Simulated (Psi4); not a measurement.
# CsCl (SMILES [Cl][Cs]) at B3LYP/def2-QZVPP (core potential, sweep point 6)

What is the energy change on altering one bond length of CsCl at B3LYP/def2-QZVPP (core potential, sweep point 6)? 

Program for the calculation: Psi4 1.11.

### Step 1. The system as given

CsCl: 2 atoms, total charge 0, spin state singlet. SMILES: `[Cl][Cs]`. Geometry: the measured bond length.

Bond lengths: Cl1–Cs2 2.906 Å.

### Step 2. The energy at B3LYP/def2-QZVPP (core potential, sweep point 6)

input.in

```
memory 1.6 GB

molecule m {
  0 1
  Cl     0.000000     0.000000     0.000000
  Cs     0.000000     0.000000     2.906272
  symmetry c1
}

set basis def2-QZVPP
set puream true
set scf_type pk
set dft_radial_points 99
set dft_spherical_points 590

e_tot, wfn = energy('b3lyp', return_wfn=True)
```

The run is started by

```
psi4 -i input.in -o input.out -n 1
```

input.out, cut to the lines that bear on the results:

```text
[...]
    !!!  WARNING: ECP capability is in beta. Please check occupations closely.  !!!
[...]
  Running in c1 symmetry.
[...]
  Nuclear repulsion =   27.858408721726676
[...]
  Multiplicity = 1
[...]
  Nalpha       = 13
  Nbeta        = 13
[...]
    Number of basis functions: 132
[...]
   @RKS iter   1:  -480.38118562616734   -4.97864e-01   3.72930e-03 ADIIS/DIIS
[...]
   @RKS iter   8:  -480.49087912438290   -1.29328e-07   3.72973e-07 DIIS
[...]
    Orbital Energies [Eh]
    ---------------------
    Doubly Occupied:
       1A   -101.386928     2A     -9.318993     3A     -7.075334
       4A     -7.075311     5A     -7.075311     6A     -1.057735
       7A     -0.675599     8A     -0.536478     9A     -0.536478
      10A     -0.525727    11A     -0.216469    12A     -0.214532
      13A     -0.214532
[...]
  @RKS Final Energy:  -480.49087912438290
   => Energetics <=
    Nuclear Repulsion Energy =             27.8584087217266756
    One-Electron Energy =                -726.8011130660238450
    Two-Electron Energy =                 243.8928754394999601
    DFT Exchange-Correlation Energy =     -25.4410502195856587
    Empirical Dispersion Energy =           0.0000000000000000
    VV10 Nonlocal Energy =                  0.0000000000000000
    Total Energy =                       -480.4908791243829000
[...]
 Multipole Moments:
 ------------------------------------------------------------------------------------
     Multipole            Electronic (a.u.)      Nuclear  (a.u.)        Total (a.u.)
 ------------------------------------------------------------------------------------
 L = 1.  Multiply by 2.5417464519 to convert [e a0] to [Debye]
 Dipole X            :         -0.0000000            0.0000000           -0.0000000
 Dipole Y            :         -0.0000000            0.0000000           -0.0000000
 Dipole Z            :         67.5825185          -63.6205596            3.9619589
 Magnitude           :                                                    3.9619589
[...]
```

Wall time 7.2 s (1 thread of Intel Xeon 6975P-C (Granite Rapids), shared host); peak memory 0.98 GiB.

### Step 3. The distorted shape

calc.inp

```
memory 1600 mb

molecule system {
  Cl     0.000000     0.000000    -2.325028
  Cs     0.000000     0.000000     2.906272
  symmetry c1
}

set reference rks
set puream true
set scf_type pk
set dft_radial_points 99
set dft_spherical_points 590

result, w = energy("b3lyp/def2-QZVPP", return_wfn=True)
print_variables()
```

The run is started by

```
psi4 -n 1 calc.inp calc.out
```

calc.out, cut to the lines that bear on the results:

```text
[...]
    !!!  WARNING: ECP capability is in beta. Please check occupations closely.  !!!
[...]
  Running in c1 symmetry.
[...]
  Nuclear repulsion =   15.476862965708332
[...]
  Multiplicity = 1
[...]
  Nalpha       = 13
  Nbeta        = 13
[...]
    Number of basis functions: 132
[...]
   @RKS iter   1:  -480.29933425967147   -5.35924e-01   3.86543e-03 ADIIS/DIIS
[...]
   @RKS iter  10:  -480.42389496277184   -3.57845e-07   2.41973e-07 DIIS
[...]
    Orbital Energies [Eh]
    ---------------------
    Doubly Occupied:
       1A   -101.322036     2A     -9.251952     3A     -7.009384
       4A     -7.008018     5A     -7.008018     6A     -1.145636
       7A     -0.620174     8A     -0.620174     9A     -0.617270
      10A     -0.594997    11A     -0.143559    12A     -0.140074
      13A     -0.140074
[...]
  @RKS Final Energy:  -480.42389496277184
   => Energetics <=
    Nuclear Repulsion Energy =             15.4768629657083316
    One-Electron Energy =                -702.5105075904320984
    Two-Electron Energy =                 232.0035061762936550
    DFT Exchange-Correlation Energy =     -25.3937565143417210
    Empirical Dispersion Energy =           0.0000000000000000
    VV10 Nonlocal Energy =                  0.0000000000000000
    Total Energy =                       -480.4238949627718966
[...]
 Multipole Moments:
 ------------------------------------------------------------------------------------
     Multipole            Electronic (a.u.)      Nuclear  (a.u.)        Total (a.u.)
 ------------------------------------------------------------------------------------
 L = 1.  Multiply by 2.5417464519 to convert [e a0] to [Debye]
 Dipole X            :          0.0000000            0.0000000            0.0000000
 Dipole Y            :         -0.0000000            0.0000000           -0.0000000
 Dipole Z            :        123.2853926         -114.5172349            8.7681577
 Magnitude           :                                                    8.7681577
[...]
```

Wall time 7.2 s (1 thread of Intel Xeon 6975P-C (Granite Rapids), shared host); peak memory 0.96 GiB.

### Step 4. Results

Level: B3LYP/def2-QZVPP (core potential, sweep point 6).

| quantity | value |
| --- | --- |
| first shape: total energy | -480.49088 Eh |
| first shape: dipole moment | 10.07 D |
| first shape: HOMO energy | -5.84 eV |
| first shape: LUMO energy | -1.37 eV |
| first shape: HOMO–LUMO gap | 4.47 eV |
| distorted shape: total energy | -480.42389 Eh |
| distorted shape: dipole moment | 22.29 D |
| distorted shape: HOMO energy | -3.81 eV |
| distorted shape: LUMO energy | -2.71 eV |
| distorted shape: HOMO–LUMO gap | 1.10 eV |
| energy change with the Cl1–Cs2 bond stretched from 2.906 to 5.231 Å | 1.823 eV |

In words: With the Cl1–Cs2 bond stretched from 2.906 to 5.231 Å the energy rises by 1.82 eV (176 kJ/mol). The first shape isn't relaxed at this level, so the change isn't measured from a minimum.
